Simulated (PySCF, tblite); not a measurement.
# C₆H₁₂B₂O: geometry, infrared bands and NMR shifts

Aim: predict the infrared bands and NMR shifts of C₆H₁₂B₂O (`BOB/C(C)=C/CC=C`).

The runs use tblite 0.8.0 and PySCF 2.14.0, with density-fitted response routines of our own; the level of theory stands in each step. All values are computed, except where a source is named. Atoms count from 0, in the outputs and in this text.

## (1) Starting geometry

21 atoms, charge 0, multiplicity 1; geometry from: force field or distance geometry start.

Bonds of the start (Å): B0–O1 1.47, O1–B2 1.46, B2–C3 1.58, C3–C4 1.47, C3–C5 1.35, C5–C6 1.48, C6–C7 1.48, C7–C8 1.34, B0–H9 1.19, B0–H10 1.18, B2–H11 1.18, C4–H12 1.12, C4–H13 1.12, C4–H14 1.10, C5–H15 1.09, C6–H16 1.11, C6–H17 1.11, C7–H18 1.09, C8–H19 1.09, C8–H20 1.09.

## (2) Relaxing the molecule with GFN2-xTB

What the job is given:

```
{"job": {"kind": "relax", "xc": "GFN2-xTB", "basis": "xTB"}, "charge": 0, "multiplicity": 1}
B      4.059200    -0.324900    -0.348300
O      2.864800    -0.948300    -0.939900
B      1.886700    -1.148100     0.123800
C      0.643700    -0.178500     0.107900
C      0.629300     1.041600    -0.711800
C     -0.420900    -0.483900     0.879500
C     -1.621500     0.379000     0.928300
C     -2.833900    -0.359900     0.501000
C     -3.575000     0.019000    -0.553000
H      4.262000     0.840500    -0.460600
H      4.640400    -0.956100     0.463100
H      2.143900    -1.651000     1.156900
H      0.707000     1.897100     0.008500
H      1.539400     1.051700    -1.366500
H     -0.275100     1.164000    -1.334300
H     -0.345100    -1.393200     1.480400
H     -1.839800     0.755600     1.951900
H     -1.565700     1.259400     0.262200
H     -3.134100    -1.246500     1.062000
H     -3.325400     0.901600    -1.141300
H     -4.448900    -0.602100    -0.760900
```

Launch:

```console
$ OMP_NUM_THREADS=1 python probes_run.py task.json out
```

This one command runs all jobs of the session in turn.

What it wrote:

```text
step      E/eV     max force
  0    -692.90451    3.535
  1    -693.31601    2.250
  2    -693.47360    2.069
  3    -693.56740    0.790
  4    -693.65203    0.666
  5    -693.70748    0.650
  6    -693.75593    0.748
  7    -693.79640    0.665
  8    -693.83107    0.602
  9    -693.87039    0.598
 10    -693.90822    0.616
 11    -693.95893    0.539
 12    -694.01995    0.577
 13    -694.07843    0.489
 14    -694.12206    0.669
 15    -694.15426    0.535
 16    -694.18062    0.408
 17    -694.20943    0.470
 18    -694.23027    0.564
 19    -694.23858    0.600
 20    -694.25383    0.306
 21    -694.26381    0.242
 22    -694.27831    0.230
 23    -694.29446    0.305
 24    -694.31338    0.359
 25    -694.33283    0.322
 26    -694.36599    0.564
 27    -694.39343    0.616
 28    -694.42351    0.493
 29    -694.42521    0.542
 30    -694.46526    0.568
 31    -694.48344    0.391
 32    -694.51964    0.272
 33    -694.53361    0.301
 34    -694.55809    0.307
 35    -694.57842    0.399
 36    -694.59636    0.250
 37    -694.61040    0.295
 38    -694.62380    0.238
 39    -694.63970    0.353
 40    -694.65989    0.365
 41    -694.67911    0.340
 42    -694.69648    0.265
 43    -694.70921    0.238
 44    -694.72031    0.290
 45    -694.73175    0.224
 46    -694.73994    0.271
 47    -694.74667    0.211
 48    -694.75153    0.154
 49    -694.75635    0.158
 50    -694.75875    0.112
 51    -694.76099    0.096
 52    -694.76267    0.105
 53    -694.76460    0.084
 54    -694.76612    0.092
 55    -694.76726    0.071
 56    -694.76815    0.073
 57    -694.76903    0.066
 58    -694.76991    0.064
 59    -694.77077    0.064
 60    -694.77164    0.079
 61    -694.77260    0.079
 62    -694.77366    0.093
 63    -694.77482    0.090
 64    -694.77608    0.093
 65    -694.77743    0.098
 66    -694.77888    0.114
 67    -694.78051    0.128
 68    -694.78237    0.112
 69    -694.78419    0.109
 70    -694.78571    0.086
 71    -694.78707    0.090
 72    -694.78869    0.097
 73    -694.79074    0.136
 74    -694.79297    0.130
 75    -694.79459    0.086
 76    -694.79561    0.075
 77    -694.79648    0.075
 78    -694.79802    0.110
 79    -694.79930    0.085
 80    -694.80025    0.091
 81    -694.80091    0.056
 82    -694.80167    0.074
 83    -694.80263    0.075
 84    -694.80335    0.043
 85    -694.80374    0.043
 86    -694.80403    0.040
 87    -694.80436    0.043
 88    -694.80473    0.047
 89    -694.80505    0.052
 90    -694.80532    0.043
 91    -694.80561    0.038
 92    -694.80598    0.043
 93    -694.80633    0.044
 94    -694.80660    0.034
 95    -694.80680    0.026
 96    -694.80702    0.031
 97    -694.80729    0.037
 98    -694.80759    0.049
 99    -694.80788    0.049
100    -694.80815    0.045
101    -694.80844    0.043
102    -694.80876    0.042
103    -694.80908    0.040
104    -694.80938    0.042
105    -694.80970    0.045
106    -694.81012    0.052
107    -694.81071    0.052
108    -694.81147    0.071
109    -694.81230    0.081
110    -694.81308    0.067
111    -694.81383    0.062
112    -694.81461    0.066
113    -694.81545    0.079
114    -694.81635    0.087
115    -694.81727    0.088
116    -694.81832    0.077
117    -694.81934    0.075
118    -694.82054    0.060
119    -694.82135    0.047
120    -694.82176    0.037
121    -694.82199    0.029
122    -694.82218    0.029
123    -694.82232    0.024
124    -694.82238    0.025
125    -694.82250    0.024
126    -694.82263    0.030
127    -694.82280    0.027
128    -694.82296    0.028
129    -694.82310    0.026
130    -694.82322    0.026
131    -694.82334    0.020
132    -694.82342    0.019
133    -694.82348    0.015
134    -694.82353    0.016
135    -694.82357    0.015
136    -694.82360    0.012
137    -694.82363    0.016
138    -694.82366    0.016
139    -694.82371    0.022
140    -694.82378    0.017
141    -694.82386    0.019
142    -694.82394    0.026
143    -694.82401    0.028
144    -694.82409    0.024
145    -694.82416    0.020
146    -694.82423    0.016
147    -694.82429    0.015
148    -694.82435    0.014
149    -694.82440    0.018
150    -694.82445    0.017
151    -694.82450    0.014
152    -694.82454    0.013
153    -694.82460    0.016
154    -694.82466    0.018
155    -694.82471    0.017
156    -694.82474    0.014
157    -694.82478    0.013
158    -694.82481    0.018
159    -694.82485    0.014
160    -694.82487    0.013
161    -694.82489    0.011
162    -694.82491    0.012
163    -694.82494    0.014
164    -694.82496    0.011
165    -694.82498    0.011
166    -694.82500    0.012
167    -694.82502    0.012
168    -694.82506    0.017
169    -694.82512    0.019
170    -694.82521    0.022
171    -694.82534    0.026
172    -694.82552    0.027
173    -694.82574    0.030
174    -694.82593    0.026
175    -694.82607    0.022
176    -694.82615    0.023
177    -694.82619    0.013
178    -694.82623    0.013
179    -694.82625    0.009
```

Along the way: (not every step is listed)

| step | energy from step 0 (eV) | largest force (eV/Å) |
| --- | --- | --- |
| 0 | 0.0000 | 3.5350 |
| 1 | -0.4115 | 2.2496 |
| 2 | -0.5691 | 2.0690 |
| 3 | -0.6629 | 0.7902 |
| 4 | -0.7475 | 0.6663 |
| 5 | -0.8030 | 0.6502 |
| 6 | -0.8514 | 0.7477 |
| 7 | -0.8919 | 0.6653 |
| 8 | -0.9266 | 0.6018 |
| 24 | -1.4089 | 0.3593 |
| 40 | -1.7554 | 0.3648 |
| 56 | -1.8636 | 0.0734 |
| 72 | -1.8842 | 0.0968 |
| 88 | -1.9002 | 0.0471 |
| 104 | -1.9049 | 0.0416 |
| 120 | -1.9173 | 0.0374 |
| 136 | -1.9191 | 0.0124 |
| 152 | -1.9200 | 0.0127 |
| 168 | -1.9206 | 0.0166 |
| 174 | -1.9214 | 0.0265 |
| 175 | -1.9216 | 0.0223 |
| 176 | -1.9216 | 0.0227 |
| 177 | -1.9217 | 0.0131 |
| 178 | -1.9217 | 0.0131 |
| 179 | -1.9217 | 0.0095 |

Distances of close pairs at the start and the end, largest changes first:

| bond | before (Å) | after (Å) | change (Å) |
| --- | --- | --- | --- |
| B0–O1 | 1.471 | 1.294 | -0.177 |
| O1–B2 | 1.459 | 1.303 | -0.156 |
| C3–C4 | 1.470 | 1.510 | +0.040 |
| C4–H13 | 1.121 | 1.088 | -0.033 |
| C4–H12 | 1.121 | 1.090 | -0.031 |
| C7–C8 | 1.343 | 1.319 | -0.024 |
| C5–C6 | 1.479 | 1.500 | +0.021 |
| C6–H17 | 1.105 | 1.089 | -0.017 |

The end geometry stands in the next job.

## (3) Vibrational analysis with GFN2-xTB

What the job is given:

```
{"job": {"kind": "ir", "xc": "GFN2-xTB", "basis": "xTB"}, "charge": 0, "multiplicity": 1}
B      4.145071    -0.340945    -0.604514
O      3.034243    -0.738858    -0.072898
B      1.879790    -1.066086     0.435397
C      0.652788    -0.081667     0.351246
C      0.834609     1.248143    -0.339609
C     -0.520706    -0.428439     0.889927
C     -1.785707     0.377967     0.900464
C     -2.927259    -0.439160     0.375844
C     -3.664353    -0.104712    -0.665869
H      4.371561    -0.582994    -1.739122
H      4.928232     0.252828     0.052338
H      1.767977    -2.116960     0.962863
H      0.651887     2.072209     0.349812
H      1.849698     1.342170    -0.720578
H      0.145990     1.347426    -1.178377
H     -0.604519    -1.391332     1.378012
H     -2.003326     0.654261     1.939267
H     -1.681264     1.291452     0.317253
H     -3.116176    -1.363880     0.906060
H     -3.495984     0.810115    -1.210826
H     -4.471473    -0.724596    -1.017755
```

What it wrote:

```text
mode    cm-1     km/mol
  1     -11.1      0.10
  2      40.2      0.03
  3      65.2      0.04
  4      95.8      0.23
  5     117.1      0.47
  6     144.7      0.08
  7     202.3      0.37
  8     219.8      0.15
  9     291.2      0.59
 10     293.9      0.03
 11     356.9      0.64
 12     400.5      2.15
 13     444.0      0.63
 14     486.7      1.75
 15     569.4      5.96
 16     631.2      6.21
 17     759.7     71.45
 18     792.7     21.84
 19     837.7      6.64
 20     881.5    100.37
 21     890.8     18.34
 22     921.5      1.23
 23     947.4      2.57
 24     949.9     48.89
 25     990.0      3.42
 26    1019.1     12.27
 27    1025.5      2.31
 28    1032.0      0.77
 29    1079.8     49.88
 30    1087.0     61.18
 31    1140.8     46.42
 32    1174.7     26.02
 33    1190.1     76.27
 34    1249.5      4.85
 35    1259.5     21.34
 36    1300.3      1.90
 37    1334.3      8.23
 38    1401.2      4.88
 39    1416.8      4.75
 40    1453.0      2.18
 41    1495.4      1.86
 42    1500.5      2.60
 43    1607.0    441.58
 44    1673.3     24.23
 45    1719.2     15.54
 46    2522.1    275.49
 47    2525.3    190.28
 48    2529.5    122.77
 49    2911.1     35.05
 50    2997.4     33.77
 51    3004.9     19.32
 52    3019.0     11.21
 53    3029.9     24.45
 54    3047.3     16.26
 55    3055.1     85.67
 56    3096.3     26.91
 57    3122.1     62.85
```

The strongest bands and the atoms that carry them (share of the mass-weighted mode):

| cm⁻¹ | km/mol | atoms |
| --- | --- | --- |
| 760 | 71.5 | H11 53 %, B2 26 % |
| 882 | 100.4 | H10 36 %, H9 36 %, B0 26 % |
| 1190 | 76.3 | C3 28 % |
| 1607 | 441.6 | O1 53 %, B0 21 %, B2 17 % |
| 2522 | 275.5 | H10 51 %, H9 36 % |
| 2525 | 190.3 | H9 51 %, H10 37 %, B0 11 % |
| 2530 | 122.8 | H11 84 % |
| 3055 | 85.7 | H18 70 %, H15 17 % |

## (4) Nuclear shieldings: PBE0/pcSseg-1

The job, as its differences from that of step 3:

```diff
@@ -1,2 +1,2 @@
-{"job": {"kind": "ir", "xc": "GFN2-xTB", "basis": "xTB"}, "charge": 0, "multiplicity": 1}
+{"job": {"kind": "nmr", "xc": "PBE0", "basis": "pcSseg-1"}, "charge": 0, "multiplicity": 1}
 B      4.145071    -0.340945    -0.604514
```

With the program's defaults for keys left out, this is: GIAO PBE0/pcSseg-1 NMR shielding, non-relativistic, gas phase.

What it wrote:

```text
coarse grid: 17216 points
cycle   1  E = -360.1596097158  dE =  1.074e+00  |g| = 6.694e-01  |ddm| = 3.980e+00
cycle   2  E = -360.0563320510  dE =  1.033e-01  |g| = 1.006e+00  |ddm| = 1.128e+00
cycle   3  E = -360.2504084589  dE = -1.941e-01  |g| = 1.468e-01  |ddm| = 7.192e-01
cycle   4  E = -360.2548284335  dE = -4.420e-03  |g| = 4.258e-02  |ddm| = 1.408e-01
cycle   5  E = -360.2552165474  dE = -3.881e-04  |g| = 2.023e-02  |ddm| = 5.140e-02
cycle   6  E = -360.2553143210  dE = -9.777e-05  |g| = 5.621e-03  |ddm| = 2.017e-02
cycle   7  E = -360.2553219715  dE = -7.651e-06  |g| = 9.652e-04  |ddm| = 5.425e-03
final grid: 165336 points
cycle   8  E = -360.3206900618  dE = -7.001e-05  |g| = 1.204e-02  |ddm| = 4.241e-02
cycle   9  E = -360.3206634350  dE =  2.663e-05  |g| = 1.726e-02  |ddm| = 1.921e-02
cycle  10  E = -360.3207213418  dE = -5.791e-05  |g| = 2.102e-03  |ddm| = 1.110e-02
cycle  11  E = -360.3207223214  dE = -9.796e-07  |g| = 4.014e-04  |ddm| = 2.004e-03
cycle  12  E = -360.3207223501  dE = -2.870e-08  |g| = 1.931e-04  |ddm| = 4.485e-04
cycle  13  E = -360.3207223577  dE = -7.670e-09  |g| = 7.598e-05  |ddm| = 2.056e-04
cycle  14  E = -360.3207223593  dE = -1.610e-09  |g| = 1.137e-05  |ddm| = 8.017e-05
cycle  15  E = -360.3207223594  dE = -2.706e-11  |g| = 3.966e-06  |ddm| = 1.144e-05
converged SCF energy = -360.3207223594

GIAO shielding tensors (ppm)
atom      isotropic    diamagn.    paramagn.     s11        s22        s33       span
  0 B       60.418     194.233    -133.815     14.447     55.107    111.699     97.252
  1 O       22.396     389.517    -367.122   -123.545     58.762    131.970    255.515
  2 B       64.466     199.281    -134.815     33.391     61.889     98.117     64.726
  3 C       44.319     260.836    -216.517    -54.341     15.034    172.264    226.605
  4 C      173.897     251.069     -77.171    160.298    178.869    182.525     22.227
  5 C       24.580     259.366    -234.787    -96.643     27.834    142.547    239.190
  6 C      144.288     248.119    -103.831    128.851    142.577    161.436     32.585
  7 C       43.007     257.270    -214.263    -77.280     51.226    155.075    232.355
  8 C       65.095     252.902    -187.807    -45.648     83.638    157.295    202.943
  9 H       26.177      30.232      -4.055     25.562     25.972     26.999      1.437
 10 H       26.181      29.297      -3.116     25.577     25.952     27.013      1.436
 11 H       26.435      30.786      -4.351     24.628     25.752     28.925      4.297
 12 H       30.079      31.952      -1.873     25.580     28.835     35.823     10.244
 13 H       29.841      33.412      -3.572     24.820     29.598     35.104     10.284
 14 H       29.986      33.380      -3.394     25.038     29.395     35.525     10.487
 15 H       25.004      35.789     -10.785     22.509     23.949     28.553      6.044
 16 H       28.614      29.985      -1.371     25.268     26.842     33.732      8.464
 17 H       28.397      34.313      -5.916     24.745     29.208     31.237      6.492
 18 H       25.463      30.453      -4.991     23.631     24.713     28.045      4.414
 19 H       26.254      31.718      -5.464     23.179     25.517     30.066      6.887
 20 H       26.408      27.378      -0.970     23.757     25.249     30.216      6.459
```

Run time: 78 s. Hardware: 1 thread of Arm Neoverse N1, shared host; peak memory 1 GiB.

Shifts follow as δ = σ(reference) − σ, with reference shieldings (ppm) from runs at the same level and on the same kind of geometry: ¹H TMS 31.72, ¹³C TMS 186.9, ¹⁷O H2O 336.1, ¹¹B BF3·OEt2 100.1. The references are single molecules in the gas phase, so shifts against H2O, NH3, PH3, H3PO4 or CFCl3 are not on the usual liquid scales and can be off by tens of ppm. Atoms listed in one row are averaged.

| atoms | environment | σ (ppm) | δ (ppm) | δ scaled to CDCl3 |
| --- | --- | --- | --- | --- |
| C5 | alkene CH | 24.6 | 162.3 | 156.5 |
| C7 | alkene CH | 43.0 | 143.9 | 138.5 |
| C3 | fully substituted alkene carbon | 44.3 | 142.6 | 137.3 |
| C8 | terminal =CH2 carbon | 65.1 | 121.8 | 117.0 |
| C6 | allylic sp3 CH2 | 144.3 | 42.6 | 39.7 |
| C4 | allylic methyl carbon | 173.9 | 13.0 | 10.8 |
| H15 | hydrogen on an alkene CH | 25.00 | 6.71 | 6.43 |
| H18 | hydrogen on an alkene CH | 25.46 | 6.25 | 6.00 |
| H9, H10 | hydrogen on a boron bonded to O | 26.18 | 5.54 | – |
| H19 | hydrogen on a terminal =CH2 carbon | 26.25 | 5.46 | 5.26 |
| H20 | hydrogen on a terminal =CH2 carbon | 26.41 | 5.31 | 5.11 |
| H11 | hydrogen on a boron bonded to C, O | 26.43 | 5.28 | – |
| H16, H17 | hydrogen on an allylic sp3 CH2 | 28.51 | 3.21 | 3.13 |
| H12, H13, H14 | hydrogen on an allylic methyl carbon | 29.97 | 1.75 | 1.75 |
| B0 | boron bonded to O, 2 H | 60.4 | 39.6 | – |
| B2 | boron bonded to C, O, H | 64.5 | 35.6 | – |
| O1 | oxygen bonded to 2 B | 22.4 | 313.7 | – |

The scaled column applies a straight-line fit of computed shieldings to shifts measured in CDCl3 (root-mean-square error 0.16 ppm for H, 1.9 ppm for C).

Charges from the same density, by scheme (e):

| atoms | Mulliken | IAO | Hirshfeld | ESP fit |
| --- | --- | --- | --- | --- |
| B0 | 0.23 | 0.15 | 0.18 | 0.25 |
| O1 | -0.32 | -0.30 | -0.14 | 0.02 |
| B2 | 0.46 | 0.24 | 0.18 | -0.06 |
| C3 | -0.46 | -0.14 | -0.08 | 0.22 |
| C4 | -0.21 | -0.42 | -0.12 | -0.58 |
| C5 | -0.13 | -0.09 | -0.02 | -0.29 |
| C6 | -0.12 | -0.27 | -0.07 | 0.09 |
| C7 | -0.24 | -0.12 | -0.03 | -0.13 |
| C8 | -0.15 | -0.32 | -0.11 | -0.50 |

Mayer bond orders: B0–O1 1.23, O1–B2 1.16, B2–C3 0.95, C3–C4 1.07, C3–C5 1.86, C5–C6 1.02, C6–C7 1.01, C7–C8 2.00.

## (5) Results

```
                                                              quantity                                               value
                             strongest single infrared mode (GFN2-xTB)                               1607 cm⁻¹, 442 km/mol
                                          zero-point energy (GFN2-xTB)                                      104.9 kcal/mol
                                ¹³C shifts against TMS (PBE0/pcSseg-1)          162.3, 143.9, 142.6, 121.8, 42.6, 13.0 ppm
¹H shifts against TMS (PBE0/pcSseg-1, means over atoms taken as alike)  6.71, 6.25, 5.54, 5.46, 5.31, 5.28, 3.21, 1.75 ppm
                           ¹¹B shifts against BF3·OEt2 (PBE0/pcSseg-1)                                      39.6, 35.6 ppm
                                ¹⁷O shifts against H2O (PBE0/pcSseg-1)                                           313.7 ppm
```

**Reading.** The optimisation took 179 steps and gained 1.922 eV; among the close pairs (by a distance rule), B0–O1 changed most, from 1.471 to 1.294 Å. The lowest mode is slightly imaginary (11i cm⁻¹), a soft motion within the noise of the Hessian, so the minimum is not strictly shown. The strongest single mode, at 1607 cm⁻¹, moves mainly O1. GFN2-xTB is a fitted tight-binding method: band positions and strengths are rough. Its intensities can rank the bands wrongly. At PBE0/pcSseg-1: Shielding is most anisotropic at O1 (span 256 ppm, paramagnetic term -367 ppm).
